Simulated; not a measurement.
# P4 sheet: levels of theory, part 2 of 2

Aim: for P4 sheet, compare levels of theory; the runs are relaxing the atoms and single point.

unnamed code; DFT PBE+D3(BJ), scalar-relativistic, plane waves, PAW, and further levels as typed in the inputs.

## Step 5: Single point: r2SCAN

It takes the final geometry of step 2.

File input.yaml:

```yaml
crystal:
  lattice:
    - [3.3136, 0.0, 0.0]
    - [0.0, 4.3763, 0.0]
    - [0.0, 0.0, 28.0616121588]
  atoms:
    - { symbol: P, position: [0.0, 0.080560649, 0.3610098972] }
    - { symbol: P, position: [0.0, 0.919439351, 0.2850971752] }
    - { symbol: P, position: [0.5, 0.580560649, 0.2850971752] }
    - { symbol: P, position: [0.5, 0.419439351, 0.3610098972] }
  periodic: [true, true, false]
scf:
  occupations: { method: gaussian, width: 0.01 }
  n_extra_bands: 6
output:
  eigenvalues: true
  eigenstates: { kpoints: [[0.0, 0.0, 0.0]], top_band: c7, e_range: [-3.5, 4] }
  write_density: true
  write_potential: true
  elf: true
  volumetric_format: npy
kpoints:
  mp_grid: { grid: [12, 9, 1] }
hamiltonian:
  xc: r2scan
```

On the command line:

```console
$ dft run input.yaml --threads 4 --pin off --max-ram 14336MiB --backend cpu --events-out ev --progress --plain --runs-dir out
```

Standard output:

```text
[... 31 lines left out ...]
SCF 1 converged in 6 iterations: F = -3036.471331 eV  dr2 = 1.05e-8
NSCF: frozen V_eff on 1 k-points
WARN: The output density's exchange-correlation potential varies sharply where the density is thin. Do not read a vacuum level from v_tot or v_xc, or from such a field of the output density. On a cell that repeats whose density bears no net charge and no dipole along the vacuum's axis use v_es (v_loc + v_h of the components); under efield.dipole_correction with no amplitude use v_es + v_field, which holds any external_charges[].barrier, or the levels of the report's work_function block, which leave it out; under a non-zero efield.amplitude the vacuum is tilted and has no level; on a cell that repeats and bears such a dipole with no correction it is tilted too, and efield.dipole_correction with no amplitude gives each side of its ramp a level where efield: is served; in a cell that repeats whose density bears a net charge (total_charge, or a fill off its count) it is curved and has none; of a slab under crystal.periodic whose density bears no net charge use v_es, which has a level on each side, short of where the two are joined; of another it falls or rises all the way out and has none; of a slab beside external_charges read slab_vacuum_level instead, which it has where they leave it neutral. The grid or the basis barely resolves most such structure, and the values can differ between equally converged runs; as a rule a tighter scf.convergence.dr2_threshold does not remove it. Where the density itself ripples (under the LDA too) a higher basis.ecutwfc lessens it. The files hold the spikes' plane waves up to the density's cutoff. Files: v_tot_of_output_density and the like, and their columns of v_z.tsv (output.write_potential); v_xc_of_output_density and the like, and their columns of v_comp_z.tsv (output.write_potential_components). Measured: with its Gaussian average of σ = 0.25 Å subtracted twice, the exchange-correlation potential is over 0.1 eV at 288 of the grid points where the equally averaged density (valence and model cores) is under 1e-3 e/Å³, and 0.232 eV at the most among them, at an averaged density of 8.8e-4 e/Å³. The input density's (outcome.potential() and, of a run that writes arrays, v_tot and v_xc) is over 0.1 eV, so measured, at 292 points of its own thin density, 0.227 eV at the most. See output.write_potential in the manual, Limitations
SCF converged after 6 iterations
Free energy (F): -3036.471331 eV
Harris-Foulkes:  -3036.471331 eV  (|F-HF|=2.86e-8)
Internal energy: -3036.471331 eV  (E = F + TS)
E sigma→0 (E₀):  -3036.471331 eV
Fermi energy:    -4.609577 eV
--- Per-component energies (eV) ---
  E_band       = -231.326367
  E_kinetic    = 279.470652
  E_local      = -14284.282066  (includes V_loc(G=0)·N_el)
  E_nonlocal   = 133.271914
  E_hartree    = 6959.407069
  E_xc         = -232.427687
  E_vxc        = -259.613056  (∫ρ·V_xc dr)
  E_paw        = -2303.056318  (= ΣΔE_a)
  E_vpaw       = -31.361391  (= ΣTr[D̂ρ^β])
  E_aug_tail   = 0.000002  (compensation charges beyond the density's cutoff)
  E_vtau       = 12.371165  (kinetic-family band-sum trace: ∫τ·v_τ [+ j·A + Jᵃ·Aᵃ] dr)
  E_ewald      = 6411.508472
  E_core_change = -0.363369  (= ΣΔE_core)
  E_smearing   = -0.000000  (= −TS)
  E_closure    = -0.000000  (closes the sum)
  Σ components = -3036.471331   (vs F -3036.471331, Δ=0.00e0)
--- Band table (eV; the first three rows and the last of 35) ---
  k-point 0: bands = ["-20.9998", "-18.1949", "-14.4209", "-11.1410", "-9.9676", "-9.6281", "-8.8478", "-7.0304", "-7.0220", "-5.0278", "-4.1913", "-3.3234", "-2.1274", "-1.3734 (-1.3734°)", "-0.2178", "-0.1469"]
  k-point 1: bands = ["-20.9272", "-18.2645", "-14.5349", "-11.4378", "-9.6439", "-9.6237", "-8.7901", "-7.0575", "-6.6052", "-5.5440", "-3.7359", "-3.2661", "-2.2585", "-1.4940 (-1.4940°)", "-0.0491", "-0.0444"]
  k-point 2: bands = ["-20.7128", "-18.4947", "-14.6913", "-12.1580", "-9.5050", "-8.7736", "-8.6220", "-7.1747", "-6.3585", "-5.7694", "-3.1930", "-2.9379", "-2.6162", "-1.7160", "0.1950", "0.2241"]
  k-point 34: bands = ["-17.5820", "-17.5820", "-15.3344", "-15.3344", "-10.4325", "-10.4325", "-10.0206", "-10.0206", "-6.5076", "-6.5076", "-2.3905", "-2.3905", "-0.5522", "-0.5522", "1.2495", "1.2495"]
  ° read free of the cell's end (the report's vacuum.weakly_bound_levels)
```

Run time: 7.3 s. Hardware: 4 threads of Intel Xeon 6975P-C (Granite Rapids), shared host; peak memory 1.5 GiB.

Density in a lattice plane of the grid's cell (edges 4.38 and 28.06 Å, at 0.000 of the third edge), which holds P.

Ten even steps from '0' (0.00 e/Å³) to '9' (0.66 e/Å³):
```
000000
000000
000000
000000
000000
000000
000000
000000
000000
000000
000000
431001
875104
940148
610014
000000
000000
000000
000000
000000
```
Columns run along the first of these edges and rows up along the second, over one cell in 6 and 20 even steps from the bottom left corner. Atoms in the plane (fractional): P at (0.08, 0.36), P at (0.92, 0.29).

ELF in the same plane.

Ten even steps from '0' (0.00) to '9' (0.96):
```
000000
000000
000000
000000
000000
000000
000000
000000
000000
000000
100000
971008
315007
560053
980017
200000
000000
000000
000000
000000
```
Columns run along the first of these edges and rows up along the second, over one cell in 6 and 20 even steps from the bottom left corner. Atoms in the plane (fractional): P at (0.08, 0.36), P at (0.92, 0.29).

Both are smooth fields of the valence electrons: close to the nuclei they are not physical.

Outside the cores ELF peaks at 0.98 beside P, off the lines to its neighbours, 0.9 Å from P; 0.90 on the P–P line, 1.0 Å from P.

## Step 6: Single point: HSE06

It takes the final geometry of step 2.

input.yaml: that of step 5 with these lines changed.

```diff
@@ -17,6 +17,2 @@
   eigenstates: { kpoints: [[0.0, 0.0, 0.0]], top_band: c7, e_range: [-3.5, 4] }
-  write_density: true
-  write_potential: true
-  elf: true
-  volumetric_format: npy
 kpoints:
@@ -24,2 +20,2 @@
 hamiltonian:
-  xc: r2scan
+  xc: hse06
```

On the command line:

```console
$ dft run input.yaml --threads 4 --pin off --max-ram 14336MiB --backend cpu --events-out ev --progress --plain --runs-dir out
```

Standard output:

```text
Warning: RAYON_NUM_THREADS=4 ignored (pool sized by the plan → 4); use --threads N
scf.n_extra_bands = 6 over 10 filled bands (N_el = 20.0): the run solves 16 bands
[... 3 set-up lines as earlier in the session ...]
Functional definition: HSE06
  parameter a = 0.25
  parameter omega = 0.11/bohr
  exchange = pbe_x - a*pbe_x_sr(omega) + a*exact_x_sr(omega)
  correlation = pbe_c
Crystal: 4 atoms, lattice volume = 406.930 Å³
Basis set: ecut = 420 eV, 7997 PW (Γ)
Bands: 16, of which v1, the nominal top of the filled ones, is band 10 counted from 1 (9 counted from 0)
[... 2 set-up lines as earlier in the session ...]
k-points: 35 of 108
[... 2 set-up lines as earlier in the session ...]
PAW frozen core: P, regenerated for the run's functional, and the local potential with it (the file was generated under x = pbe(κ = 0.804, μ = 0.2195149727645171), c = pbe(β = 0.06672455060314922))
[... 3 set-up lines as earlier in the session ...]
Functional: x = pbe(κ = 0.804, μ = 0.2195149727645171), c = pbe(β = 0.06672455060314922), warm-up for x = pbe(κ = 0.804, μ = 0.2195149727645171) + 0.25 (exact − pbe) at short range (hse, ω = 0.20786987370883472 Å⁻¹), c = pbe(β = 0.06672455060314922); HSE06 as pw.x's `hse` composes it (authors' and Libxc's form: `xc: wpbeh`)
SCF iter   1: F=—  HF=-3022.616360 eV  |F-HF|=—  |Δ(HF+E_count)|=         —  Δρ=1.24e-3  dr2=7.30e-3  ethr=1.77e-3  ⟨swp⟩=12.3  Hψ=3418  notcnv=0
preconditioner: auto → none  [insulator: Δε(μ)=0.668 eV  Ē_g=9.526 eV  σ=0.010 eV  W_gap=1.00  n_scr=28 (ndim 8)  ℏωp=8.2 eV  f_vac=0.761  D(μ)=0.00/eV (n_scr^D=0)]
SCF iter   2: F=—  HF=-3022.616281 eV  |F-HF|=—  |Δ(HF+E_count)|=   7.84e-5  Δρ=5.25e-4  dr2=1.17e-3  ethr=3.65e-5  ⟨swp⟩=6.1  Hψ=2046  notcnv=0  defer=26
SCF iter   3: F=—  HF=-3022.616267 eV  |F-HF|=—  |Δ(HF+E_count)|=   1.48e-5  Δρ=2.48e-4  dr2=2.29e-4  ethr=5.84e-6  ⟨swp⟩=4.5  Hψ=1635  notcnv=0  defer=22
iter 4 solved again at ethr=8.13e-8 eV; its pass at ethr=1.15e-6 eV (dr2=1.63e-5 eV) is discarded
SCF iter   4: F=-3022.616329 eV  HF=-3022.616306 eV  |F-HF|=2.34e-5  |Δ(HF+E_count)|=   3.92e-5  Δρ=8.77e-5  dr2=1.62e-5  ethr=8.13e-8  ⟨swp⟩=3.1  Hψ=2250  notcnv=0  defer=7
SCF 1 stopped early in 4 iterations: F = -3022.616329 eV  dr2 = 1.62e-5
[... 2 set-up lines as earlier in the session ...]
Functional: x = pbe(κ = 0.804, μ = 0.2195149727645171) + 0.25 (exact − pbe) at short range (hse, ω = 0.20786987370883472 Å⁻¹), c = pbe(β = 0.06672455060314922); HSE06 as pw.x's `hse` composes it (authors' and Libxc's form: `xc: wpbeh`)
Exchange kernel: α = 0.2500, screened, ω = 0.2079 Å⁻¹, Wigner–Seitz truncation, v(0) = 1046.9286 eV·Å³, q-mesh 12×9×1, nearest image of the exchange supercell L = 28.06 Å, pair-density grid 24×30×192, without the augmentation charges, whose exchange is taken in its separable form by FFT convolution over the k-point mesh (the finest that the files' search goes to), smooth part of the exact exchange by density-matrix convolution
Frozen-core exchange: fock
SCF iter   1: F=—  HF=-3024.399551 eV  |F-HF|=—  |Δ(HF+E_count)|=         —  Δρ=1.79e-3  dr2=1.26e-2  ethr=8.12e-7  ⟨swp⟩=13.5  Hψ=3661  notcnv=5
preconditioner: auto → none  [insulator: Δε(μ)=1.254 eV  Ē_g=10.913 eV  σ=0.010 eV  W_gap=1.00  n_scr=28 (ndim 8)  ℏωp=8.2 eV  f_vac=0.758  D(μ)=0.00/eV (n_scr^D=0)]
SCF iter   2: F=—  HF=-3024.395175 eV  |F-HF|=—  |Δ(HF+E_count)|=   4.38e-3  Δρ=7.21e-4  dr2=2.57e-3  ethr=8.12e-7  ⟨swp⟩=5.1  Hψ=2132  notcnv=0  defer=22
SCF iter   3: F=—  HF=-3024.403163 eV  |F-HF|=—  |Δ(HF+E_count)|=   7.99e-3  Δρ=5.22e-4  dr2=1.01e-3  ethr=8.12e-7  ⟨swp⟩=5.1  Hψ=2112  notcnv=0  defer=24
SCF iter   4: F=—  HF=-3024.402834 eV  |F-HF|=—  |Δ(HF+E_count)|=   3.29e-4  Δρ=8.91e-5  dr2=5.29e-5  ethr=8.12e-7  ⟨swp⟩=3.6  Hψ=1505  notcnv=0  defer=22
SCF iter   5: F=—  HF=-3024.403049 eV  |F-HF|=—  |Δ(HF+E_count)|=   2.15e-4  Δρ=7.19e-5  dr2=3.40e-5  ethr=1.06e-7  ⟨swp⟩=4.6  Hψ=1543  notcnv=0  defer=15
SCF iter   6: F=-3024.403038 eV  HF=-3024.403039 eV  |F-HF|=1.40e-6  |Δ(HF+E_count)|=   1.00e-5  Δρ=1.22e-5  dr2=3.17e-6  ethr=1.06e-7  ⟨swp⟩=3.3  Hψ=1171  notcnv=0  defer=4
SCF 2 stopped early in 6 iterations: F = -3024.403038 eV  dr2 = 3.17e-6
hybrid outer 1: dexx = +1.005e-2 eV, tail = 8.09e-6 eV
Exchange kernel: α = 0.2500, screened, ω = 0.2079 Å⁻¹, Wigner–Seitz truncation, v(0) = 1046.9286 eV·Å³, q-mesh 12×9×1, nearest image of the exchange supercell L = 28.06 Å, pair-density grid 24×30×192, without the augmentation charges, whose exchange is taken in its separable form by FFT convolution over the k-point mesh (the finest that the files' search goes to), smooth part of the exact exchange by density-matrix convolution
Frozen-core exchange: fock
SCF iter   1: F=—  HF=-3024.403074 eV  |F-HF|=—  |Δ(HF+E_count)|=         —  Δρ=7.69e-6  dr2=2.35e-7  ethr=2.02e-7  ⟨swp⟩=8.0  Hψ=1787  notcnv=0
preconditioner: auto → none  [insulator: Δε(μ)=1.323 eV  Ē_g=10.940 eV  σ=0.010 eV  W_gap=1.00  n_scr=28 (ndim 8)  ℏωp=8.2 eV  f_vac=0.758  D(μ)=0.00/eV (n_scr^D=0)]
SCF iter   2: F=—  HF=-3024.403075 eV  |F-HF|=—  |Δ(HF+E_count)|=   4.42e-7  Δρ=5.23e-6  dr2=1.73e-7  ethr=9.12e-10  ⟨swp⟩=4.7  Hψ=1567  notcnv=0  defer=11
iter 3 solved again at ethr=1.00e-11 eV; its pass at ethr=8.25e-10 eV (dr2=2.00e-9 eV) is discarded
SCF iter   3: F=-3024.403075 eV  HF=-3024.403075 eV  |F-HF|=3.67e-10  |Δ(HF+E_count)|=   4.96e-8  Δρ=1.18e-6  dr2=4.35e-9  ethr=1.00e-11  ⟨swp⟩=4.4  Hψ=2621  notcnv=0  defer=29
SCF 3 converged in 3 iterations: F = -3024.403075 eV  dr2 = 4.35e-9
hybrid outer 2: dexx = +4.306e-7 eV, tail = 1.03e-8 eV, Δε = 1.91e-3 eV (about 6.83e-5 eV left of the loop's levels)
NSCF: frozen V_eff on 1 k-points
hybrid SCF converged: 2 outer / 9 inner (+4 warm-up), last move |dexx| = 4.31e-7 eV, tail = 1.03e-8 eV
Stability not checked: this state was not tested for a lower state beside it, because the functional holds exact exchange (a hybrid, or Hartree-Fock), whose exchange loop this test does not read (fock_operator; see scf.lower_state_search)
Free energy (F): -3024.403075 eV
Frozen-core exchange: fock
Harris-Foulkes:  -3024.403075 eV  (|F-HF|=3.67e-10)
Internal energy: -3024.403075 eV  (E = F + TS)
E sigma→0 (E₀):  -3024.403075 eV
Fermi energy:    -4.619493 eV
--- Per-component energies (eV) ---
  E_band       = -243.295567
  E_kinetic    = 278.975055
  E_local      = -14284.871602  (includes V_loc(G=0)·N_el)
  E_nonlocal   = 133.956529
  E_hartree    = 6959.834293
  E_xc         = -199.574786
  E_vxc        = -196.116778  (∫ρ·V_xc dr)
  E_exx        = -32.051059  (= α·E_x^exact, valence–valence)
  E_paw        = -2291.877381  (= ΣΔE_a)
  E_vpaw       = -30.806230  (= ΣTr[D̂ρ^β])
  E_aug_tail   = 0.000013  (compensation charges beyond the density's cutoff)
  E_ewald      = 6411.508472
  E_core_change = -0.302608  (= ΣΔE_core)
  E_smearing   = -0.000000  (= −TS)
  E_closure    = 0.000000  (closes the sum)
  Σ components = -3024.403075   (vs F -3024.403075, Δ=2.27e-12)
--- Band table (eV; the first three rows and the last of 35) ---
  k-point 0: bands = ["-22.1110", "-19.1695", "-15.2080", "-11.6694", "-10.5468", "-10.2347", "-9.2145", "-7.4055", "-7.3120", "-5.2813", "-3.9577", "-3.1280", "-1.7904", "-0.8785", "-0.3671", "-0.3547"]
  k-point 1: bands = ["-22.0346", "-19.2395", "-15.3406", "-12.0183", "-10.2206", "-10.1714", "-9.1534", "-7.3489", "-6.9530", "-5.7737", "-3.5421", "-3.0630", "-1.9399", "-1.0154", "-0.2687", "-0.1834"]
  k-point 2: bands = ["-21.8088", "-19.4753", "-15.5280", "-12.8270", "-10.0366", "-9.2481", "-8.9760", "-7.4701", "-6.6396", "-6.0644", "-2.9831", "-2.7220", "-2.3466", "-1.2686", "0.0187", "0.2460"]
  k-point 34: bands = ["-18.5114", "-18.5114", "-16.1492", "-16.1492", "-10.9515", "-10.9515", "-10.5509", "-10.5509", "-6.8522", "-6.8522", "-2.1107", "-2.1107", "-0.1648", "-0.1648", "1.5340", "1.5340"]
  the weakly bound empty levels are not read free of the cell's end (exact_exchange)
```

Run time: 3.4 min. Hardware: 4 threads of Intel Xeon 6975P-C (Granite Rapids), shared host; peak memory 13 GiB.

## Step 7: Single point: PBE0

It takes the final geometry of step 2.

input.yaml: that of step 6 with these lines changed.

```diff
@@ -20,2 +20,2 @@
 hamiltonian:
-  xc: hse06
+  xc: pbe0
```

On the command line:

```console
$ dft run input.yaml --threads 4 --pin off --max-ram 14336MiB --backend cpu --events-out ev --progress --plain --runs-dir out
```

Standard output:

```text
Warning: RAYON_NUM_THREADS=4 ignored (pool sized by the plan → 4); use --threads N
scf.n_extra_bands = 6 over 10 filled bands (N_el = 20.0): the run solves 16 bands
[... 3 set-up lines as earlier in the session ...]
Functional definition: PBE0
[... 3 set-up lines as earlier in the session ...]
  exchange = (1 - a)*pbe_x(kappa = kappa, mu = beta*pi^2/3) + a*exact_x
[... 1 set-up line as earlier in the session ...]
Crystal: 4 atoms, lattice volume = 406.930 Å³
Basis set: ecut = 420 eV, 7997 PW (Γ)
Bands: 16, of which v1, the nominal top of the filled ones, is band 10 counted from 1 (9 counted from 0)
[... 2 set-up lines as earlier in the session ...]
k-points: 35 of 108
[... 6 set-up lines as earlier in the session ...]
Functional: x = pbe(κ = 0.804, μ = 0.2195149727645171), c = pbe(β = 0.06672455060314922), warm-up for x = 0.75 pbe(κ = 0.804, μ = 0.2195149727645171) + 0.25 exact, c = pbe(β = 0.06672455060314922)
SCF iter   1: F=—  HF=-3022.617026 eV  |F-HF|=—  |Δ(HF+E_count)|=         —  Δρ=1.24e-3  dr2=7.26e-3  ethr=1.77e-3  ⟨swp⟩=12.3  Hψ=3418  notcnv=0
preconditioner: auto → none  [insulator: Δε(μ)=0.668 eV  Ē_g=9.526 eV  σ=0.010 eV  W_gap=1.00  n_scr=28 (ndim 8)  ℏωp=8.2 eV  f_vac=0.761  D(μ)=0.00/eV (n_scr^D=0)]
SCF iter   2: F=—  HF=-3022.616968 eV  |F-HF|=—  |Δ(HF+E_count)|=   5.81e-5  Δρ=5.24e-4  dr2=1.16e-3  ethr=3.63e-5  ⟨swp⟩=6.1  Hψ=2053  notcnv=1  defer=26
SCF iter   3: F=—  HF=-3022.616955 eV  |F-HF|=—  |Δ(HF+E_count)|=   1.34e-5  Δρ=2.47e-4  dr2=2.28e-4  ethr=5.81e-6  ⟨swp⟩=4.4  Hψ=1629  notcnv=0  defer=25
iter 4 solved again at ethr=8.11e-8 eV; its pass at ethr=1.14e-6 eV (dr2=1.62e-5 eV) is discarded
SCF iter   4: F=-3022.617017 eV  HF=-3022.616994 eV  |F-HF|=2.33e-5  |Δ(HF+E_count)|=   3.94e-5  Δρ=8.76e-5  dr2=1.62e-5  ethr=8.11e-8  ⟨swp⟩=3.1  Hψ=2247  notcnv=0  defer=7
SCF 1 stopped early in 4 iterations: F = -3022.617017 eV  dr2 = 1.62e-5
[... 2 set-up lines as earlier in the session ...]
Functional: x = 0.75 pbe(κ = 0.804, μ = 0.2195149727645171) + 0.25 exact, c = pbe(β = 0.06672455060314922)
Frozen-core exchange: fock
SCF iter   1: F=—  HF=-3025.106297 eV  |F-HF|=—  |Δ(HF+E_count)|=         —  Δρ=1.79e-3  dr2=1.20e-2  ethr=8.11e-7  ⟨swp⟩=14.1  Hψ=3723  notcnv=8
preconditioner: auto → none  [insulator: Δε(μ)=1.849 eV  Ē_g=11.609 eV  σ=0.010 eV  W_gap=1.00  n_scr=28 (ndim 8)  ℏωp=8.2 eV  f_vac=0.758  D(μ)=0.00/eV (n_scr^D=0)]
SCF iter   2: F=—  HF=-3025.102050 eV  |F-HF|=—  |Δ(HF+E_count)|=   4.25e-3  Δρ=7.25e-4  dr2=4.00e-3  ethr=8.11e-7  ⟨swp⟩=5.1  Hψ=2103  notcnv=0  defer=22
SCF iter   3: F=—  HF=-3025.116163 eV  |F-HF|=—  |Δ(HF+E_count)|=   1.41e-2  Δρ=5.82e-4  dr2=1.35e-3  ethr=8.11e-7  ⟨swp⟩=5.1  Hψ=2130  notcnv=0  defer=31
SCF iter   4: F=—  HF=-3025.115750 eV  |F-HF|=—  |Δ(HF+E_count)|=   4.13e-4  Δρ=9.36e-5  dr2=1.60e-4  ethr=8.11e-7  ⟨swp⟩=3.6  Hψ=1534  notcnv=0  defer=24
SCF iter   5: F=—  HF=-3025.116401 eV  |F-HF|=—  |Δ(HF+E_count)|=   6.52e-4  Δρ=1.03e-4  dr2=6.13e-5  ethr=1.25e-7  ⟨swp⟩=4.7  Hψ=1622  notcnv=0  defer=14
SCF iter   6: F=-3025.116383 eV  HF=-3025.116383 eV  |F-HF|=8.38e-7  |Δ(HF+E_count)|=   1.77e-5  Δρ=1.14e-5  dr2=7.76e-6  ethr=1.25e-7  ⟨swp⟩=3.2  Hψ=1176  notcnv=0  defer=4
SCF 2 stopped early in 6 iterations: F = -3025.116383 eV  dr2 = 7.76e-6
hybrid outer 1: dexx = +1.867e-2 eV, tail = 2.07e-5 eV
Frozen-core exchange: fock
SCF iter   1: F=—  HF=-3025.116493 eV  |F-HF|=—  |Δ(HF+E_count)|=         —  Δρ=1.92e-5  dr2=2.06e-6  ethr=5.19e-7  ⟨swp⟩=7.5  Hψ=1618  notcnv=0
preconditioner: auto → none  [insulator: Δε(μ)=1.975 eV  Ē_g=11.659 eV  σ=0.010 eV  W_gap=1.00  n_scr=28 (ndim 8)  ℏωp=8.2 eV  f_vac=0.758  D(μ)=0.00/eV (n_scr^D=0)]
SCF iter   2: F=—  HF=-3025.116495 eV  |F-HF|=—  |Δ(HF+E_count)|=   2.35e-6  Δρ=1.03e-5  dr2=6.40e-7  ethr=7.42e-9  ⟨swp⟩=4.0  Hψ=1354  notcnv=0  defer=6
iter 3 solved again at ethr=4.30e-11 eV; its pass at ethr=2.39e-9 eV (dr2=8.61e-9 eV) is discarded
SCF iter   3: F=-3025.116495 eV  HF=-3025.116495 eV  |F-HF|=1.70e-9  |Δ(HF+E_count)|=   1.66e-7  Δρ=1.83e-6  dr2=3.46e-8  ethr=4.30e-11  ⟨swp⟩=4.9  Hψ=2825  notcnv=0  defer=37
eigensolver tolerance schedule: the retry pair's looser diagonalisation over-reported the residual by 0.20 of it (diagonalisation noise at 0.20 of the residual, at the tolerance the schedule requests for it); recorded, not acted on — ethr = c·dr2/N_el stays at c = 1.0e-1
SCF 3 converged in 3 iterations: F = -3025.116495 eV  dr2 = 3.46e-8
hybrid outer 2: dexx = +3.168e-6 eV, tail = 7.32e-8 eV, Δε = 3.58e-3 eV (about 2.07e-4 eV left of the loop's levels)
NSCF: frozen V_eff on 1 k-points
hybrid SCF converged: 2 outer / 9 inner (+4 warm-up), last move |dexx| = 3.17e-6 eV, tail = 7.32e-8 eV
Stability not checked: this state was not tested for a lower state beside it, because the functional holds exact exchange (a hybrid, or Hartree-Fock), whose exchange loop this test does not read (fock_operator; see scf.lower_state_search)
Free energy (F): -3025.116495 eV
Frozen-core exchange: fock
Harris-Foulkes:  -3025.116495 eV  (|F-HF|=1.70e-9)
Internal energy: -3025.116495 eV  (E = F + TS)
E sigma→0 (E₀):  -3025.116495 eV
Fermi energy:    -4.621614 eV
--- Per-component energies (eV) ---
  E_band       = -251.393203
  E_kinetic    = 279.050930
  E_local      = -14285.036521  (includes V_loc(G=0)·N_el)
  E_nonlocal   = 134.002643
  E_hartree    = 6959.925749
  E_xc         = -189.897927
  E_vxc        = -188.062043  (∫ρ·V_xc dr)
  E_exx        = -40.196720  (= α·E_x^exact, valence–valence)
  E_paw        = -2294.187930  (= ΣΔE_a)
  E_vpaw       = -30.808750  (= ΣTr[D̂ρ^β])
  E_aug_tail   = 0.000013  (compensation charges beyond the density's cutoff)
  E_ewald      = 6411.508472
  E_core_change = -0.285204  (= ΣΔE_core)
  E_smearing   = -0.000000  (= −TS)
  E_closure    = 0.000000  (closes the sum)
  Σ components = -3025.116495   (vs F -3025.116495, Δ=-4.55e-13)
--- Band table (eV; the first three rows and the last of 35) ---
  k-point 0: bands = ["-22.5470", "-19.6026", "-15.6374", "-12.0770", "-10.9727", "-10.6468", "-9.5889", "-7.7965", "-7.6623", "-5.6100", "-3.6332", "-2.7855", "-1.4424", "-0.5015", "-0.1572", "-0.1315"]
  k-point 1: bands = ["-22.4705", "-19.6727", "-15.7709", "-12.4338", "-10.6295", "-10.5933", "-9.5273", "-7.6991", "-7.3321", "-6.1155", "-3.2076", "-2.7195", "-1.5946", "-0.6425", "-0.0591", "0.0251"]
  k-point 2: bands = ["-22.2447", "-19.9088", "-15.9598", "-13.2517", "-10.4430", "-9.6589", "-9.3480", "-7.8209", "-7.0143", "-6.4197", "-2.6302", "-2.3721", "-2.0103", "-0.9044", "0.2295", "0.4215"]
  k-point 34: bands = ["-18.9444", "-18.9444", "-16.5802", "-16.5802", "-11.3664", "-11.3664", "-10.9605", "-10.9605", "-7.2253", "-7.2253", "-1.7555", "-1.7555", "0.2183", "0.2183", "1.9181", "1.9181"]
  the weakly bound empty levels are not read free of the cell's end (exact_exchange)
```

It took 3.6 min on 4 threads of Intel Xeon 6975P-C (Granite Rapids), shared host; peak memory 13 GiB.

## Step 8: Results

The summary covers parts 1 to 2.

| step | level | energy (eV) | gap on the mesh (eV) | time |
| --- | --- | --- | --- | --- |
| 2 | PBE+D3(BJ) | -3023.621 | 0.68 | 4.6 s |
| 3 | LDA | -2903.458 | 0.59 | 2.7 s |
| 4 | PBE | -3022.622 | 0.68 | 2.7 s |
| 5 | r2SCAN | -3036.471 | 0.84 | 7.3 s |
| 6 | HSE06 | -3024.403 | 1.32 | 3.4 min |
| 7 | PBE0 | -3025.116 | 1.98 | 3.6 min |

Totals of different systems or levels have different zeros; only balanced differences at one level mean anything.

The gap on the mesh runs from 0.59 eV with LDA to 1.98 eV with PBE0.
